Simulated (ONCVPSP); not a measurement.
**An ONCV potential for N, from input to tests**

Do these settings give a usable potential? It is generated, then checked for transferability, scattering, ghosts and hardness.

The numbers are computed with ONCVPSP 4.0.1 (PBE, scalar-relativistic, spin-unpolarised reference atom).

### Step 1. The atom and the settings

The settings as typed:

```json
{"element": "nitrogen (N, Z = 7)", "type": "optimised norm-conserving Vanderbilt (ONCV)", "frozen core": "[He]", "valence charge": "5", "reference configuration": "2s2 2p3", "partial waves": "2s: rc 0.90 bohr, ncon 4, nbas 8, qcut 6.6 1/bohr, 1 projector; 2p: rc 1.75 bohr, ncon 3, nbas 8, qcut 9.7 1/bohr, 1 projector; d scattering state at 0.09 Ha: rc 1.65 bohr, ncon 4, nbas 7, qcut 6.5 1/bohr, 2 projectors, debl 3.4 Ha", "local potential": "polynomial inside 0.85 bohr (lpopt 4, dvloc0 0 Ha)", "core correction": "not asked for"}
```

### Step 2. Generating the potential

File N.dat:

```
# ATOM AND REFERENCE CONFIGURATION
# atsym  z   nc   nv     iexc    psfile
  N 7.00    1    2        4      upf
#
#   n    l    f
    1    0    2.00
    2    0    2.00
    2    1    3.00
#
# PSEUDOPOTENTIAL AND OPTIMIZATION
# lmax
    2
#
#   l,   rc,      ep,       ncon, nbas, qcut
    0    0.90    0.00    4    8    6.60
    1    1.75    0.00    3    8    9.70
    2    1.65    0.09    4    7    6.50
#
# LOCAL POTENTIAL
# lloc, lpopt,  rc(5),   dvloc0
    4    4    0.85    0.00
#
# VANDERBILT-KLEINMAN-BYLANDER PROJECTORs
# l, nproj, debl
    0    1    3.10
    1    1    2.70
    2    2    3.40
#
# MODEL CORE CHARGE
# icmod, fcfact, rcfact
    0    0.00    0.00
#
# LOG DERIVATIVE ANALYSIS
# epsh1, epsh2, depsh
   -2.00    5.00    0.02
#
# OUTPUT GRID
# rlmax, drl
    6.00    0.01
#
# TEST CONFIGURATIONS
# ncnf
    4
# nvcnf
#   n    l    f
    2
    2    0    2.00
    2    1    2.00
#
    2
    2    0    2.00
    2    1    1.00
#
    2
    2    0    2.00
    2    1    0.00
#
    2
    2    0    1.00
    2    1    0.00
#
```

Launch:

```bash
oncvpsp.x < N.dat > N.out
```

What the program wrote to N.out (without the consistency checks and plot data):

```text
ONCVPSP  (Optimized Norm-Conservinng Vanderbilt PSeudopotential)
scalar-relativistic version 4.0.1

#   n    l    f        energy (Ha)
    1    0    2.00    -1.4138222E+01
    2    0    2.00    -6.8290674E-01
    2    1    3.00    -2.6054783E-01

Reference configufation results
  iterations    23
  all-electron total energy (Ha)   -5.44530351D+01

Begin loop to  construct optimized pseudo wave functions
and semi-local pseudopoentials for all angular momenta

Calculating optimized projector #   1

 for l=   0

    Fraction of norm inside rc  0.251309
    Optimizing pswf for qcut=   6.61 a_B^-1,  ecut=  21.82 Ha
    Residual kinetic energy error=  4.15D-03 Ha

    Energy error per electron        Cutoff
         Ha          eV             Ha
         0.01000     0.27211       17.81
         0.00100     0.02721       51.41
         0.00010     0.00272      190.66
         0.00001     0.00027      224.76

Calculating optimized projector #   1

 for l=   1

    Fraction of norm inside rc  0.705763
    Optimizing pswf for qcut=   9.69 a_B^-1,  ecut=  46.93 Ha
    Residual kinetic energy error=  1.16D-09 Ha

    Energy error per electron        Cutoff
         Ha          eV             Ha
         0.01000     0.27211       18.07
         0.00100     0.02721       24.57
         0.00010     0.00272       30.02
         0.00001     0.00027       34.68

   Wellstate for l =  2  n =  3
     eigenvalue =   0.0900
     asymptotic potential =   0.5900
     half-point radius = 21.2522

   Wellstate for l =  2  n =  5
     eigenvalue =   3.4900
     asymptotic potential =   3.9900
     half-point radius =  3.4802

Calculating optimized projector #   1

 for l=   2

    Fraction of norm inside rc  0.000449
    Optimizing pswf for qcut=   6.49 a_B^-1,  ecut=  21.09 Ha
    Residual kinetic energy error=  1.89D-08 Ha

    Energy error per electron        Cutoff
         Ha          eV             Ha
         0.01000     0.27211        0.22
         0.00100     0.02721        0.54
         0.00010     0.00272        2.45
         0.00001     0.00027        6.94

Calculating optimized projector #   2

 for l=   2

    Fraction of norm inside rc  0.161539
    Optimizing pswf for qcut=   6.49 a_B^-1,  ecut=  21.09 Ha
    Residual kinetic energy error=  4.94D-04 Ha

    Energy error per electron        Cutoff
         Ha          eV             Ha
         0.01000     0.27211       13.53
         0.00100     0.02721       19.45
         0.00010     0.00272       33.09
         0.00001     0.00027       72.34

Construct Vanderbilt / Kleinmman-Bylander projectors

B matrix Hermiticity error, ll=   2
   1   2   -3.5080E-06

  Orthonormal projector coefficients -1.4207E+00 -1.1481E+00

Pseudoatom total energy   -9.609018

Diagnostic tests using Vanderbilt-Kleinman-Bylander pseudopotentials
  1 or more projectors used as specified by nproj input data

   l    rcore       rmatch      e in        delta e   norm test  slope test

   0   0.9004558   0.9277956  -0.6829067  -0.0000096   1.0000006   0.9999616

   1   1.7596904   1.8131184  -0.2605478  -0.0000019   0.9999984   1.0000042

   2   1.6575111   1.7078368   0.0900000   0.0000045   1.0000221   1.0000221
   2   1.6575111   1.7078368   3.4900000  -0.0000090   1.0002016   1.0002016

 Testing for bound ghosts
   n   l    E NL Schr. Eq   E Basis Diag.   E Cutoff

   1   0       -0.682916       -0.607399    229.68

   2   1       -0.260550       -0.258008     71.68

 Testing for highly-localized positive-energy ghosts
       l    <radius>/rc     E Basis Diag.   E Cutoff

Test configuration 0

   n   l     f        eae           eps        diff
   1   0  2.0000  -14.13822183
   2   0  2.0000   -0.68290674   -0.68291636   -9.63D-06
   2   1  3.0000   -0.26054783   -0.26054975   -1.92D-06

    Total energies and differences
      AE_ref= -5.44530351D+01  AE_tst= -5.44530351D+01  dif=  0.00D+00
      PS_ref= -9.60901810D+00  PS_tst= -9.60901810D+00  dif= -3.02D-14
      PSP excitation error=  3.02D-14

Test configuration 1

   n   l     f        eae           eps        diff
   1   0  2.0000  -14.76144207
   2   0  2.0000   -1.19296401   -1.19309701   -1.33D-04
   2   1  2.0000   -0.76027961   -0.75829459    1.99D-03

    Total energies and differences
      AE_ref= -5.44530351D+01  AE_tst= -5.39535657D+01  dif=  4.99D-01
      PS_ref= -9.60901810D+00  PS_tst= -9.11015939D+00  dif=  4.99D-01
      PSP excitation error=  6.11D-04

Test configuration 2

   n   l     f        eae           eps        diff
   1   0  2.0000  -15.57681778
   2   0  2.0000   -1.80659260   -1.80315503    3.44D-03
   2   1  1.0000   -1.37852229   -1.36642656    1.21D-02

    Total energies and differences
      AE_ref= -5.44530351D+01  AE_tst= -5.28932188D+01  dif=  1.56D+00
      PS_ref= -9.60901810D+00  PS_tst= -8.05578288D+00  dif=  1.55D+00
      PSP excitation error=  6.58D-03

Test configuration 3

   n   l     f        eae           eps        diff
   1   0  2.0000  -16.56788995
   2   0  2.0000   -2.50354763   -2.48593566    1.76D-02

    Total energies and differences
      AE_ref= -5.44530351D+01  AE_tst= -5.11629894D+01  dif=  3.29D+00
      PS_ref= -9.60901810D+00  PS_tst= -6.35004139D+00  dif=  3.26D+00
      PSP excitation error=  3.11D-02

Test configuration 4

psatom: WARNING lschvkbb convergence error n,l,iter=   2   1   4
ea(ii),et,emin,emax -2.845445E-01 -3.129990E-01 -3.129990E-01 -3.129990E-01
run_config: WARNING for fully non-local PS atom, stg. 1
 WARNING no output for configuration 5
```

Wall time 3.1 s (1 thread of Intel Xeon Platinum 8259CL at 2.50GHz, shared host).

Partial waves on a coarse radial grid (AE all-electron, PS pseudo):

```tsv
r (bohr)	2s AE	2s PS	2p AE	2p PS
0.088	-0.3703	0.0676	0.0587	0.0249
0.175	-0.3372	0.1374	0.1762	0.0946
0.262	-0.1488	0.2187	0.3059	0.1991
0.350	0.0837	0.3158	0.4278	0.3253
0.438	0.3050	0.4205	0.5317	0.4558
0.525	0.4913	0.5280	0.6146	0.5745
0.612	0.6395	0.6399	0.6790	0.6727
0.700	0.7506	0.7460	0.7263	0.7453
0.788	0.8263	0.8253	0.7575	0.7907
0.875	0.8714	0.8714	0.7748	0.8117
0.962	0.8923	0.8923	0.7808	0.8142
1.050	0.8938	0.8938	0.7778	0.8036
1.138	0.8803	0.8803	0.7675	0.7850
1.225	0.8559	0.8560	0.7519	0.7623
1.312	0.8238	0.8238	0.7321	0.7375
1.400	0.7857	0.7857	0.7091	0.7114
1.487	0.7448	0.7448	0.6843	0.6851
1.575	0.7015	0.7015	0.6578	0.6580
1.662	0.6580	0.6580	0.6309	0.6309
1.750	0.6143	0.6143	0.6033	0.6033
1.838	0.5715	0.5715	0.5756	0.5756
1.925	0.5305	0.5305	0.5486	0.5486
2.012	0.4913	0.4913	0.5221	0.5221
2.100	0.4535	0.4535	0.4960	0.4960
2.188	0.4179	0.4179	0.4706	0.4706
2.275	0.3848	0.3848	0.4464	0.4464
```

### Step 3. The configuration tests of the same run

1 test gave no usable energy difference (2s1 2p0).

The tests as a table, with energies relative to 2s2 2p3.

| valence configuration | charge | ΔE all-electron (eV) | error AE − PS (meV) |
| --- | --- | --- | --- |
| 2s2 2p2 | +1 | 13.591 | +17 |
| 2s2 2p1 | +2 | 42.445 | +179 |
| 2s2 2p0 | +3 | 89.528 | +846 |

### Step 4. Does it scatter like the atom?

Taken from the files of the generation run. The phase is arctan(r·R′/R) of the radial function R, unwrapped, with energies in Ha. A pole is an energy at which the radial function vanishes at the test radius. The pseudo phase is shifted by a multiple of π to meet the all-electron one at the reference energy. Levels narrower than the energy grid can be missing from the poles. The last column is the largest difference on the grid between −0.5 and +0.5 Ha.

| channel | radius (bohr) | reference (Ha) | poles AE | poles PS | window around the reference with phases within 0.05 rad (Ha) | largest difference near zero (rad) |
| --- | --- | --- | --- | --- | --- | --- |
| s | 0.91 | -0.68 | none | none | the whole range | 0.003 |
| p | 1.78 | -0.26 | 0.31 | 0.32 | below 1.4 | 0.004 |
| d | 1.68 | 0.09 | 3.83 | 3.83 | the whole range | 0.000 |

Phases (rad) along the scan:

```tsv
E (Ha)	p AE	p PS	d AE	d PS
-1.98	1.131	1.132	1.227	1.227
-1.62	1.039	1.040	1.195	1.195
-1.26	0.869	0.872	1.153	1.153
-0.90	0.470	0.474	1.098	1.098
-0.54	-0.473	-0.472	1.020	1.020
-0.18	-1.205	-1.204	0.905	0.905
0.18	-1.502	-1.500	0.722	0.722
0.54	-1.674	-1.668	0.414	0.414
0.90	-1.824	-1.810	-0.068	-0.068
1.26	-2.015	-1.980	-0.587	-0.587
1.62	-2.359	-2.257	-0.949	-0.949
1.98	-3.071	-2.813	-1.165	-1.165
2.34	-3.835	-3.595	-1.301	-1.301
2.70	-4.206	-4.072	-1.393	-1.393
3.06	-4.384	-4.300	-1.461	-1.461
3.42	-4.486	-4.425	-1.516	-1.516
3.78	-4.554	-4.504	-1.564	-1.564
4.14	-4.604	-4.560	-1.608	-1.608
4.50	-4.643	-4.601	-1.653	-1.654
4.86	-4.676	-4.635	-1.704	-1.704
```

### Step 5. Convergence and ghost test

Read off the output, the cutoffs (Ha) at which the residual kinetic energy of the hardest occupied pseudo-wave falls to 1 and 0.1 mHa per electron: 51 Ha and 191 Ha.

The program's own ghost test: no bound ghost flagged; no localised positive-energy state flagged.

Cutoff (Ha) at which the first wave of each channel reaches a given error (Ha per electron):

```tsv
error	s	p	d
1.0e-02	17.8	18.1	0.2
3.2e-03	23.2	21.4	0.4
1.0e-03	51.4	24.6	0.5
3.2e-04	146.7	27.4	1.1
1.0e-04	190.7	30.0	2.5
3.2e-05	209.8	32.5	4.4
1.0e-05	224.8	34.7	6.9
```

### Step 6. What came out

| quantity | value |
| --- | --- |
| cutoffs for 1 and 0.1 mHa per electron, occupied waves | 51 Ha and 191 Ha |
| bound ghosts | none found |
| GHOST(+) flags | none at low energy |
| largest test error (AE − PS) | +846 meV, for 2s2 2p0 (1 test unsolved) |
| largest phase difference near zero energy, channels read | 0.004 rad |

In words: The worst unpolarised test, 2s2 2p0, is off by 846 meV on 89.5 eV; by total energies transferability rates as poor. That test lies far up in energy; among those under 40 eV, nearer to bonding, the largest error is 17 meV. Of the tests 1 gave no usable energy difference, which is a warning in itself. By its cutoff, 51 Ha for the looser tolerance, it is hard. The tighter tolerance needs 191 Ha, and converged work needs a cutoff nearer that. At the looser tolerance the 2s wave is the slowest; 2p needs 25 Ha. The program's ghost test flags no bound state. Near zero energy the phases of the channels with partial waves agree within 0.004 rad. These are tests on the free atom; a crystal test is still owed.
